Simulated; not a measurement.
# Be3OsC2: a trial structure relaxed

Where does this trial cell of Be3OsC2 go when cell and atoms are let free?

Computed with an electronic-structure code (DFT PBE, scalar-relativistic, plane waves, PAW, unless a step's input says otherwise).

### Step 1. The starting structure

Symmetry: P6/mmm, No. 191, hexagonal system. The conventional cell has a = 3.661 Å, b = 3.661 Å, c = 5.418 Å, α = 90.00°, β = 90.00°, γ = 120.00°. Around Be (site symmetry mmm) lie 4 Be at 1.83 Å and 2 Os at 1.83 Å. Os (site symmetry 6/mmm) has 2 C at 1.66 Å and 6 Be at 1.83 Å as nearest neighbours. C (site symmetry 6mm) has 1 Os at 1.66 Å as nearest neighbours.

As a file:

```xyz
6
Lattice="3.6611 0.0000 0.0000 -1.8306 3.1706 0.0000 0.0000 0.0000 5.4182" Properties=species:S:1:pos:R:3 pbc="T T T"
Be    1.8306    0.0000    2.7091
Be   -0.9153    1.5853    2.7091
Be    0.9153    1.5853    2.7091
Os    0.0000    0.0000    2.7091
C     0.0000    0.0000    1.0441
C     0.0000    0.0000    4.3740
```

Recipe of the guess: random cell by space group and Wyckoff sites (P6/mmm, No. 191). Its size is a rough estimate.

### Step 2. The guess as it stands, on a coarse mesh

Contents of input.yaml:

```yaml
crystal:
  lattice:
    - [3.66110995, 0.0, 0.0]
    - [-1.83055498, 3.17061422, 0.0]
    - [0.0, 0.0, 5.41815149]
  atoms:
    - { symbol: Be, position: [0.5, 0.0, 0.5] }
    - { symbol: Be, position: [0.0, 0.5, 0.5] }
    - { symbol: Be, position: [0.5, 0.5, 0.5] }
    - { symbol: Os, position: [0.0, 0.0, 0.5] }
    - { symbol: C, position: [0.0, 0.0, 0.19271227] }
    - { symbol: C, position: [0.0, 0.0, 0.80728773] }
basis:
  ecutwfc: 420
kpoints:
  mp_grid: { grid: [6, 6, 4] }
hamiltonian:
  xc: pbe
scf:
  occupations: { method: gaussian, width: 0.1 }
  lower_state_search: "off"
output:
  forces: true
  stress: true
  eigenvalues: true
```

Command:

```bash
$ dft run input.yaml --threads 1 --pin off --max-ram 2560MiB --backend cpu --events-out ev --progress --plain --runs-dir out
```

What it wrote, cut to the lines that bear on the results:

```text
Warning: RAYON_NUM_THREADS=1 ignored (pool sized by the plan → 1); use --threads N
[...]
Pseudopotentials: kind: paw
Pseudopotential: Be, paw, valence charge 2, recommended cutoff 420 eV (normal), Be.paw
Pseudopotential: Os, paw, valence charge 16, recommended cutoff 420 eV (normal), Os.paw
Pseudopotential: C, paw, valence charge 4, recommended cutoff 420 eV (normal), C.paw
Functional definition: PBE
[...]
Crystal: 6 atoms, lattice volume = 62.894 Å³
Basis set: ecut = 420 eV, 1195 PW (Γ), exchange–correlation on 50×50×80 points (8 copies of the dense FFT grid, shifted against one another)
Bands: 21, of which v1, the nominal top of the filled ones, is band 15 counted from 1 (14 counted from 0)
Symmetry: 24 space group operations
Space group: P6/mmm (ITA 191), of the structure as read, at distance tolerance 4.0e-5 Å
k-points: 21 of 144
[...]
SCF iter   1: F=—  HF=-12143.341616 eV  |F-HF|=—  |Δ(HF+E_count)|=         —  Δρ=2.14e-2  dr2=2.45e-1  ethr=1.77e-3  ⟨swp⟩=7.4  Hψ=2685  notcnv=0  defer=1
[...]
SCF iter   7: F=-12143.271348 eV  HF=-12143.271348 eV  |F-HF|=3.63e-9  |Δ(HF+E_count)|=   1.43e-7  Δρ=3.27e-6  dr2=9.83e-9  ethr=3.33e-10  ⟨swp⟩=9.8  Hψ=1972  notcnv=0
[...]
SCF converged after 7 iterations
Free energy (F): -12143.271348 eV
[...]
E sigma→0 (E₀):  -12143.268139 eV
Entropy (-TS):   -0.006417 eV (-1.069 meV/atom)
Fermi energy:    10.140593 eV
[...]
--- Forces (eV/Å), atoms counted from 1 ---
  atom   1  Be    -0.00000000     0.00000000     0.00000000
  atom   2  Be    -0.00000000     0.00000000     0.00000000
  atom   3  Be     0.00000000    -0.00000000     0.00000000
  atom   4  Os    -0.00000000     0.00000000     0.00000000
  atom   5  C      0.00000000     0.00000000   -14.96213272
  atom   6  C      0.00000000     0.00000000    14.96213272
[...]
--- Stress (GPa, compression-positive) ---
      142.078924      -0.000000       0.000000
       -0.000000     142.078924       0.000000
        0.000000       0.000000      77.146730
  P = ⅓ Tr σ = 120.4349 GPa (1204.349 kbar)
--- Band table (eV; the first three rows and the last of 21) ---
  k-point 0: bands = ["-77.3729", "-37.9632", "-37.3556", "-37.3556", "-4.1613", "0.1508", "0.8889", "3.4057", "3.6082", "3.6082", "4.2844", "4.2844", "5.4879", "7.9076", "7.9076", "9.7164", "12.8238", "12.8238", "14.5329", "14.5849", "14.5849"]
[...]
```

It took 3.9 s on 1 thread of Arm Neoverse N1, shared host; peak memory 0.32 GiB.

From the probe: pressure 120.4 GPa, largest force 14.96 eV/Å, gap on this mesh none (metal). A cheap, loose relaxation comes first.

### Step 3. Coarse relaxation

Edit input.yaml of step 2 so:

```diff
@@ -25 +25,6 @@
   eigenvalues: true
+relax:
+  adjacent_minimum: "off"
+  f_tol: 0.04
+  max_steps: 70
+  cell: { stress_tol: 0.4 }
```

Command:

```bash
$ dft run input.yaml --threads 1 --pin off --max-ram 2560MiB --backend cpu --events-out ev --progress --plain --runs-dir out
```

What it wrote:

```text
Warning: RAYON_NUM_THREADS=1 ignored (pool sized by the plan → 1); use --threads N
Engine: dft, aarch64-unknown-linux-gnu
[... 5 set-up lines as earlier in the session ...]
  parameter kappa = 0.804
  parameter beta = 0.06672455060314922
  exchange = pbe_x(kappa = kappa, mu = beta*pi^2/3)
  correlation = pbe_c(beta = beta)
Crystal: 6 atoms, lattice volume = 62.894 Å³
Basis set: ecut = 420 eV, 1195 PW (Γ), exchange–correlation on 50×50×80 points (8 copies of the dense FFT grid, shifted against one another)
Bands: 21, of which v1, the nominal top of the filled ones, is band 15 counted from 1 (14 counted from 0)
[... 2 set-up lines as earlier in the session ...]
k-points: 21 of 144
Non-local potential: Be, projectors of the file, l = 0: 2, l = 1: 2, l = 2: 1
Non-local potential: Os, projectors of the file, l = 0: 3, l = 1: 2, l = 2: 2, l = 3: 1
Non-local potential: C, projectors of the file, l = 0: 2, l = 1: 2, l = 2: 1
PAW form: soft (Blöchl's): semilocal exchange-correlation on the pseudo side does not see the compensation charge
PAW one-centre angular grid: Be, 110 points (default); XC on 64 Gauss nodes
PAW one-centre angular grid: Os, 590 points (default); XC on 64 Gauss nodes
PAW one-centre angular grid: C, 110 points (default); XC on 64 Gauss nodes
Initial density: superposition of atomic densities (neutral atoms: chi_scale 0, normalization atom), corrected by the library's trained network
Initial wavefunctions: pseudopotential atomic-orbital guess
Functional: x = pbe(κ = 0.804, μ = 0.2195149727645171), c = pbe(β = 0.06672455060314922)
SCF iter   1: F=—  HF=-12143.341628 eV  |F-HF|=—  |Δ(HF+E_count)|=         —  Δρ=2.14e-2  dr2=2.45e-1  ethr=1.77e-3  ⟨swp⟩=7.5  Hψ=2693  notcnv=0  defer=1
preconditioner: auto → LDOS  [metal: Δε(μ)=0.087 eV  Ē_g=9.513 eV  σ=0.100 eV  W_gap=0.46  n_scr=22 (ndim 8)  ℏωp=22.0 eV  f_vac=0.063  D(μ)=1.43/eV (n_scr^D=8)  β→1.0]
SCF iter   2: F=—  HF=-12143.295484 eV  |F-HF|=—  |Δ(HF+E_count)|=   4.61e-2  Δρ=1.13e-2  dr2=8.19e-2  ethr=8.17e-4  ⟨swp⟩=2.5  Hψ=967  notcnv=0  defer=25
SCF iter   3: F=—  HF=-12143.271132 eV  |F-HF|=—  |Δ(HF+E_count)|=   2.44e-2  Δρ=1.37e-3  dr2=6.76e-4  ethr=2.73e-4  ⟨swp⟩=2.0  Hψ=747  notcnv=0  defer=25
SCF iter   4: F=—  HF=-12143.271455 eV  |F-HF|=—  |Δ(HF+E_count)|=   3.23e-4  Δρ=4.27e-4  dr2=1.76e-4  ethr=2.25e-6  ⟨swp⟩=2.0  Hψ=677  notcnv=0  defer=25
SCF iter   5: F=—  HF=-12143.271443 eV  |F-HF|=—  |Δ(HF+E_count)|=   1.14e-5  Δρ=1.05e-4  dr2=5.65e-6  ethr=5.86e-7  ⟨swp⟩=2.0  Hψ=629  notcnv=0  defer=25
SCF iter   6: F=—  HF=-12143.271347 eV  |F-HF|=—  |Δ(HF+E_count)|=   9.59e-5  Δρ=1.41e-5  dr2=1.03e-7  ethr=1.88e-8  ⟨swp⟩=2.0  Hψ=665  notcnv=0  defer=25
SCF iter   7: F=-12143.271348 eV  HF=-12143.271348 eV  |F-HF|=3.61e-9  |Δ(HF+E_count)|=   1.43e-7  Δρ=3.27e-6  dr2=9.82e-9  ethr=3.33e-10  ⟨swp⟩=9.7  Hψ=1967  notcnv=0
SCF 1 converged in 7 iterations: F = -12143.271348 eV  dr2 = 9.82e-9
relax step   1: F+E_penalty+E_count = -12143.27134753 eV  Δ(F+E_penalty+E_count) = +0.000e0 eV  max|allowed force component| = 1.496e1 eV/Å  Δτ_max = 0.0000 Å  P = +120.435 GPa  Ω = 62.894 Å³  (7 SCF iters, dr2 threshold 1.00e-7 eV, accepted)
Crystal: 6 atoms, lattice volume = 69.393 Å³
Basis set: ecut = 420 eV, 1327 PW (Γ), exchange–correlation on 50×50×80 points (8 copies of the dense FFT grid, shifted against one another)
Initial density: handed on by an earlier stage of this run
Initial wavefunctions: those handed on with the density
iter 1 solved again at ethr=2.21e-3 eV; its pass at ethr=3.10e-3 eV (dr2=6.62e-1 eV) is discarded
SCF iter   1: F=—  HF=-12150.979474 eV  |F-HF|=—  |Δ(HF+E_count)|=         —  Δρ=2.15e-2  dr2=6.70e-1  ethr=2.21e-3  ⟨swp⟩=1.0  Hψ=2656  notcnv=0
preconditioner: auto → Resta (q_TF=auto, 2.372 Å⁻¹)  ε∞=6.7  [insulator: Δε(μ)=0.160 eV  Ē_g=8.773 eV  σ=0.100 eV  W_gap=0.59  n_scr=22 (ndim 8)  ℏωp=20.9 eV  f_vac=0.120  D(μ)=0.47/eV (n_scr^D=0)  ε∞_Penn≈6.7]
SCF iter   2: F=—  HF=-12150.879545 eV  |F-HF|=—  |Δ(HF+E_count)|=   9.99e-2  Δρ=1.09e-2  dr2=7.69e-2  ethr=2.21e-3  ⟨swp⟩=2.4  Hψ=704  notcnv=0
preconditioner: auto → LDOS  [insulator: Δε(μ)=0.167 eV  Ē_g=8.851 eV  σ=0.100 eV  W_gap=0.61  n_scr=22 (ndim 8)  ℏωp=20.9 eV  f_vac=0.118  D(μ)=0.64/eV (n_scr^D=2)  ε∞_Penn≈6.6  β→1.0]
SCF iter   3: F=—  HF=-12150.861938 eV  |F-HF|=—  |Δ(HF+E_count)|=   1.76e-2  Δρ=3.00e-3  dr2=6.00e-3  ethr=2.56e-4  ⟨swp⟩=2.0  Hψ=932  notcnv=0  defer=16
SCF iter   4: F=—  HF=-12150.861931 eV  |F-HF|=—  |Δ(HF+E_count)|=   6.35e-6  Δρ=5.38e-4  dr2=2.68e-4  ethr=2.00e-5  ⟨swp⟩=2.0  Hψ=632  notcnv=0  defer=16
SCF iter   5: F=—  HF=-12150.861729 eV  |F-HF|=—  |Δ(HF+E_count)|=   2.02e-4  Δρ=1.65e-4  dr2=2.52e-5  ethr=8.93e-7  ⟨swp⟩=2.0  Hψ=649  notcnv=0  defer=16
SCF iter   6: F=—  HF=-12150.861731 eV  |F-HF|=—  |Δ(HF+E_count)|=   1.44e-6  Δρ=3.47e-5  dr2=1.10e-6  ethr=8.40e-8  ⟨swp⟩=2.0  Hψ=628  notcnv=0  defer=16
SCF iter   7: F=-12150.861731 eV  HF=-12150.861731 eV  |F-HF|=3.39e-8  |Δ(HF+E_count)|=   4.67e-8  Δρ=7.20e-6  dr2=2.72e-8  ethr=2.00e-9  ⟨swp⟩=9.2  Hψ=2081  notcnv=0
SCF 2 converged in 7 iterations: F = -12150.861731 eV  dr2 = 2.72e-8
relax step   2: F+E_penalty+E_count = -12150.86173065 eV  Δ(F+E_penalty+E_count) = -7.590e0 eV  max|allowed force component| = 1.019e1 eV/Å  Δτ_max = 0.1209 Å  P = +62.455 GPa  Ω = 69.393 Å³  energy of the carried Pulay correction = -8.247e-3 eV  (7 SCF iters, dr2 threshold 6.00e-7 eV, accepted)
Crystal: 6 atoms, lattice volume = 72.788 Å³
Basis set: ecut = 420 eV, 1409 PW (Γ), exchange–correlation on 50×50×80 points (8 copies of the dense FFT grid, shifted against one another)
SCF iter   1: F=—  HF=-12157.647110 eV  |F-HF|=—  |Δ(HF+E_count)|=         —  Δρ=4.47e-2  dr2=2.78e0  ethr=3.10e-3  ⟨swp⟩=6.6  Hψ=2281  notcnv=0
preconditioner: auto → LDOS  [insulator: Δε(μ)=0.160 eV  Ē_g=9.029 eV  σ=0.100 eV  W_gap=0.74  n_scr=20 (ndim 8)  ℏωp=20.4 eV  f_vac=0.081  D(μ)=1.07/eV (n_scr^D=2)  ε∞_Penn≈6.1  β→1.0]
SCF iter   2: F=—  HF=-12157.360056 eV  |F-HF|=—  |Δ(HF+E_count)|=   2.87e-1  Δρ=2.54e-2  dr2=1.27e0  ethr=3.10e-3  ⟨swp⟩=2.9  Hψ=987  notcnv=0  defer=26
SCF iter   3: F=—  HF=-12157.143286 eV  |F-HF|=—  |Δ(HF+E_count)|=   2.17e-1  Δρ=1.92e-3  dr2=1.57e-3  ethr=3.10e-3  ⟨swp⟩=2.0  Hψ=693  notcnv=0  defer=29
SCF iter   4: F=—  HF=-12157.144176 eV  |F-HF|=—  |Δ(HF+E_count)|=   8.91e-4  Δρ=6.44e-4  dr2=2.74e-4  ethr=5.22e-6  ⟨swp⟩=2.2  Hψ=669  notcnv=0  defer=29
SCF iter   5: F=—  HF=-12157.144054 eV  |F-HF|=—  |Δ(HF+E_count)|=   1.23e-4  Δρ=1.67e-4  dr2=2.09e-5  ethr=9.15e-7  ⟨swp⟩=2.3  Hψ=623  notcnv=0  defer=29
SCF iter   6: F=—  HF=-12157.144060 eV  |F-HF|=—  |Δ(HF+E_count)|=   6.07e-6  Δρ=4.71e-5  dr2=2.54e-6  ethr=6.96e-8  ⟨swp⟩=2.2  Hψ=631  notcnv=0  defer=29
SCF iter   7: F=-12157.144060 eV  HF=-12157.144060 eV  |F-HF|=7.99e-10  |Δ(HF+E_count)|=   3.01e-7  Δρ=1.01e-5  dr2=4.16e-8  ethr=2.00e-9  ⟨swp⟩=10.7  Hψ=2164  notcnv=0
SCF 3 converged in 7 iterations: F = -12157.144060 eV  dr2 = 4.16e-8
relax step   3: F+E_penalty+E_count = -12157.14406002 eV  Δ(F+E_penalty+E_count) = -6.282e0 eV  max|allowed force component| = 5.495e0 eV/Å  Δτ_max = 0.1930 Å  P = +34.916 GPa  Ω = 72.788 Å³  energy of the carried Pulay correction = -1.224e-2 eV  (7 SCF iters, dr2 threshold 6.00e-7 eV, accepted)
[... from here on, the SCF cycles and remarks between the steps are left out ...]
relax step   4: F+E_penalty+E_count = -12159.15878596 eV  Δ(F+E_penalty+E_count) = -2.015e0 eV  max|allowed force component| = 1.540e0 eV/Å  Δτ_max = 0.0333 Å  P = +22.465 GPa  Ω = 78.044 Å³  energy of the carried Pulay correction = -1.805e-2 eV  (7 SCF iters, dr2 threshold 6.00e-7 eV, accepted)
relax step   5: F+E_penalty+E_count = -12160.00030981 eV  Δ(F+E_penalty+E_count) = -8.415e-1 eV  max|allowed force component| = 1.322e0 eV/Å  Δτ_max = 0.0003 Å  P = +8.435 GPa  Ω = 84.873 Å³  energy of the carried Pulay correction = -2.500e-2 eV  (6 SCF iters, dr2 threshold 6.00e-7 eV, accepted)
relax step   6: F+E_penalty+E_count = -12160.18664031 eV  Δ(F+E_penalty+E_count) = -1.863e-1 eV  max|allowed force component| = 1.193e-1 eV/Å  Δτ_max = 0.0120 Å  P = -0.758 GPa  Ω = 90.826 Å³  energy of the carried Pulay correction = -3.056e-2 eV  (6 SCF iters, dr2 threshold 6.00e-7 eV, accepted)
relax step   7: F+E_penalty+E_count = -12160.18933642 eV  Δ(F+E_penalty+E_count) = -2.696e-3 eV  max|allowed force component| = 7.746e-3 eV/Å  Δτ_max = 0.0007 Å  P = -0.015 GPa  Ω = 90.256 Å³  energy of the carried Pulay correction = -3.004e-2 eV  (4 SCF iters, dr2 threshold 6.00e-7 eV, accepted)
relax step   8: F+E_penalty+E_count = -12160.54716626 eV  Δ(F+E_penalty+E_count) = -3.578e-1 eV  max|allowed force component| = 6.395e-2 eV/Å  Δτ_max = 0.0000 Å  P = +3.947 GPa  Ω = 90.256 Å³  stress off target by 5.68e0 GPa  SCF on the basis re-selected at this cell (its energy is not comparable with the rows above)  (6 SCF iters)
relax step   9: F+E_penalty+E_count = -12160.60606071 eV  Δ(F+E_penalty+E_count) = -5.889e-2 eV  max|allowed force component| = 7.199e-2 eV/Å  Δτ_max = 0.0004 Å  P = +0.980 GPa  Ω = 93.131 Å³  energy of the carried Pulay correction = -2.837e-3 eV  (5 SCF iters, dr2 threshold 6.00e-7 eV, accepted)
relax step  10: F+E_penalty+E_count = -12160.60938171 eV  Δ(F+E_penalty+E_count) = -3.321e-3 eV  max|allowed force component| = 4.342e-2 eV/Å  Δτ_max = 0.0008 Å  P = +0.051 GPa  Ω = 94.208 Å³  energy of the carried Pulay correction = -4.061e-3 eV  (4 SCF iters, dr2 threshold 6.00e-7 eV, accepted)
relax step  11: F+E_penalty+E_count = -12160.60944267 eV  Δ(F+E_penalty+E_count) = -6.096e-5 eV  max|allowed force component| = 9.395e-4 eV/Å  Δτ_max = 0.0002 Å  P = -0.006 GPa  Ω = 94.205 Å³  energy of the carried Pulay correction = -4.053e-3 eV  (4 SCF iters, dr2 threshold 1.18e-7 eV, accepted)
iter 1 solved again at ethr=6.97e-6 eV; its pass at ethr=3.10e-3 eV (dr2=2.09e-3 eV) is discarded
SCF iter   1: F=—  HF=-12160.612524 eV  |F-HF|=—  |Δ(HF+E_count)|=         —  Δρ=2.30e-4  dr2=4.47e-6  ethr=6.97e-6  ⟨swp⟩=2.5  Hψ=3197  notcnv=0
eigensolver tolerance schedule: the retry pair's looser diagonalisation over-reported the residual by 466.34 of it (diagonalisation noise at an unbounded share of the residual, at the tolerance the schedule requests for it); recorded, not acted on — ethr = c·dr2/N_el stays at c = 1.0e-1
preconditioner: auto → LDOS  [insulator: Δε(μ)=0.164 eV  Ē_g=8.145 eV  σ=0.100 eV  W_gap=0.67  n_scr=20 (ndim 8)  ℏωp=17.9 eV  f_vac=0.140  D(μ)=1.83/eV (n_scr^D=8)  ε∞_Penn≈5.9  β→1.0]
SCF iter   2: F=—  HF=-12160.613635 eV  |F-HF|=—  |Δ(HF+E_count)|=   1.11e-3  Δρ=2.87e-5  dr2=6.95e-7  ethr=1.49e-8  ⟨swp⟩=2.9  Hψ=854  notcnv=0
SCF iter   3: F=—  HF=-12160.613632 eV  |F-HF|=—  |Δ(HF+E_count)|=   2.77e-6  Δρ=6.28e-6  dr2=2.22e-8  ethr=2.32e-9  ⟨swp⟩=2.0  Hψ=650  notcnv=0
SCF iter   4: F=-12160.613632 eV  HF=-12160.613632 eV  |F-HF|=4.60e-10  |Δ(HF+E_count)|=   1.94e-7  Δρ=1.27e-6  dr2=1.62e-9  ethr=1.28e-11  ⟨swp⟩=6.4  Hψ=1951  notcnv=0
SCF 12 converged in 4 iterations: F = -12160.613632 eV  dr2 = 1.62e-9
relax step  12: F+E_penalty+E_count = -12160.61363226 eV  Δ(F+E_penalty+E_count) = -4.190e-3 eV  max|allowed force component| = 5.654e-4 eV/Å  Δτ_max = 0.0000 Å  P = -0.008 GPa  Ω = 94.205 Å³  stress off target by 4.69e-2 GPa  SCF on the basis re-selected at this cell (its energy is not comparable with the rows above)  (4 SCF iters)
basis re-selected at this cell: Δ(F+E_penalty+E_count) = -4.190e-3 eV, ΔP = -0.001 GPa vs the last step (what re-selecting the basis moved, of the pressure what is left beyond the Pulay correction that the steps carried, after the strain that the cell walked since its last selection, with what the two solves' SCF thresholds leave and, on support functions, any second-order correction that the steps lacked; it is no measure of the basis error at this ecutwfc). This SCF's stress stands 4.69e-2 GPa from its target on what of the cell is left free (relax.cell.stress_tol is 4.00e-1 GPa) and its largest allowed force component is 5.65e-4 eV/Å (relax.f_tol is 4.00e-2 eV/Å): within both
SCF converged after 4 iterations
Free energy (F): -12160.613632 eV
Harris-Foulkes:  -12160.613632 eV  (|F-HF|=4.60e-10)
Internal energy: -12160.604473 eV  (E = F + TS)
E sigma→0 (E₀):  -12160.609052 eV
Entropy (-TS):   -0.009160 eV (-1.527 meV/atom)
Fermi energy:    5.079158 eV
--- Per-component energies (eV) ---
  E_band       = -397.567764
  E_kinetic    = 784.349423
  E_local      = -2858.163528  (includes V_loc(G=0)·N_el)
  E_nonlocal   = 70.163848
  E_hartree    = 1144.121931
  E_xc         = -414.704979
  E_vxc        = -455.429038  (∫ρ·V_xc dr)
  E_paw        = -9388.664584  (= ΣΔE_a)
  E_vpaw       = -226.730134  (= ΣTr[D̂ρ^β])
  E_aug_tail   = -0.000036  (compensation charges beyond the density's cutoff)
  E_ewald      = -1497.706547
  E_smearing   = -0.009160  (= −TS)
  E_closure    = -0.000000  (closes the sum)
  Σ components = -12160.613632   (vs F -12160.613632, Δ=0.00e0)
--- Forces (eV/Å), atoms counted from 1 ---
  atom   1  Be     0.00000000     0.00000000     0.00000000
  atom   2  Be    -0.00000000     0.00000000     0.00000000
  atom   3  Be     0.00000000     0.00000000     0.00000000
  atom   4  Os    -0.00000000    -0.00000000     0.00000000
  atom   5  C      0.00000000     0.00000000    -0.00056538
  atom   6  C      0.00000000    -0.00000000     0.00056538
  max |Σ_I F_I| component: 1.08e-19 eV/Å
--- Stress (GPa, compression-positive) ---
        0.012061       0.000000       0.000000
        0.000000       0.012061       0.000000
        0.000000       0.000000      -0.046906
  P = ⅓ Tr σ = -0.0076 GPa (-0.076 kbar)
--- Band table (eV; the first three rows and the last of 21) ---
  k-point 0: bands = ["-80.8378", "-40.6185", "-40.1990", "-40.1990", "-8.9160", "-2.4164", "-1.1880", "-0.7925", "2.1557", "2.1557", "2.1684", "2.1684", "2.4256", "2.4256", "3.5689", "6.1769", "6.1769", "6.4660", "9.2111", "10.7976", "11.4195"]
  k-point 1: bands = ["-80.8378", "-40.6186", "-40.1990", "-40.1990", "-8.7700", "-3.4923", "-1.4628", "0.7614", "1.2728", "1.2728", "2.1773", "2.1773", "3.5831", "3.7503", "3.7503", "6.0833", "6.0833", "6.2681", "9.3803", "10.8804", "10.8804"]
  k-point 2: bands = ["-80.8378", "-40.6187", "-40.1989", "-40.1989", "-8.6019", "-4.2152", "-1.4647", "0.9217", "0.9217", "1.6696", "2.1862", "2.1862", "3.5974", "4.7873", "4.7873", "5.8140", "5.8140", "6.2810", "9.1688", "10.1128", "10.1128"]
  k-point 20: bands = ["-80.8379", "-40.6186", "-40.1973", "-40.1973", "-8.5493", "-3.9418", "0.2913", "0.4009", "0.4009", "0.4247", "0.4247", "2.2585", "2.9742", "2.9742", "5.6024", "5.6024", "8.4494", "8.4494", "8.6136", "8.6136", "10.9766"]
--- Relaxed structure (10 steps of the walk, 10 accepted, 2 SCFs on fresh bases) ---
  F+E_penalty+E_count = -12160.61363226 eV   max|allowed force component| = 5.654e-4 eV/Å   (the final SCF, on the basis selected at the relaxed cell)
  cell:  # Å, volume = 94.2051 Å³
    - [4.5905420372727, 3.6195999263652403e-9, 0.0]
    - [-2.2952710217710157, 3.975526019608729, 0.0]
    - [0.0, 0.0, 5.161974760513992]
  atoms:
    - { symbol: Be, position: [0.5000000000000001, -5.169878828456423e-26, 0.5000000000000001] }
    - { symbol: Be, position: [-5.551115123125783e-17, 0.5, 0.5000000000000001] }
    - { symbol: Be, position: [0.5000000000000001, 0.5, 0.5000000000000001] }
    - { symbol: Os, position: [-2.4050482304845005e-35, -2.893470996456907e-36, 0.5000000000000001] }
    - { symbol: C, position: [5.621348200842853e-35, 1.735423500878857e-35, 0.12660015468777874] }
    - { symbol: C, position: [4.6069855809564205e-35, -2.9330173612336463e-36, 0.8733998453122214] }
```

Run time: 56 s. Hardware: 1 thread of Arm Neoverse N1, shared host; peak memory 0.37 GiB.

Relaxation path:

```csv
step,E - E(step 1) (eV/cell),largest force component (eV/Å),pressure (GPa),volume (Å³)
1,0.0000,14.9621,120.43,62.89
2,-7.5904,10.1887,62.46,69.39
3,-13.8727,5.4953,34.92,72.79
4,-15.8874,1.5400,22.47,78.04
5,-16.7290,1.3223,8.44,84.87
6,-16.9153,0.1193,-0.76,90.83
7,-16.9180,0.0077,-0.02,90.26
8,-17.2758,0.0639,3.95,90.26
9,-17.3347,0.0720,0.98,93.13
10,-17.3380,0.0434,0.05,94.21
11,-17.3381,0.0009,-0.01,94.21
12,-17.3423,0.0006,-0.01,94.21
```

Step 1 is the start. Steps 8, 12 each repeat the geometry before them on a plane-wave basis chosen anew, so the energy can jump there without any move.

|  | before | after | change |
| --- | --- | --- | --- |
| a (Å) | 3.661 | 4.591 | +25.4 % |
| b (Å) | 3.661 | 4.591 | +25.4 % |
| c (Å) | 5.418 | 5.162 | -4.7 % |
| volume (Å³/atom) | 10.48 | 15.70 | +49.8 % |
| shortest distance (Å) | 1.665 | 1.307 | -21.5 % |
| space group (0.01 Å) | P6/mmm | P6/mmm | same |

The run keeps the 24 symmetry operations of the start, so it could not have lowered the symmetry.

(Part 1 of 2 ends here.)
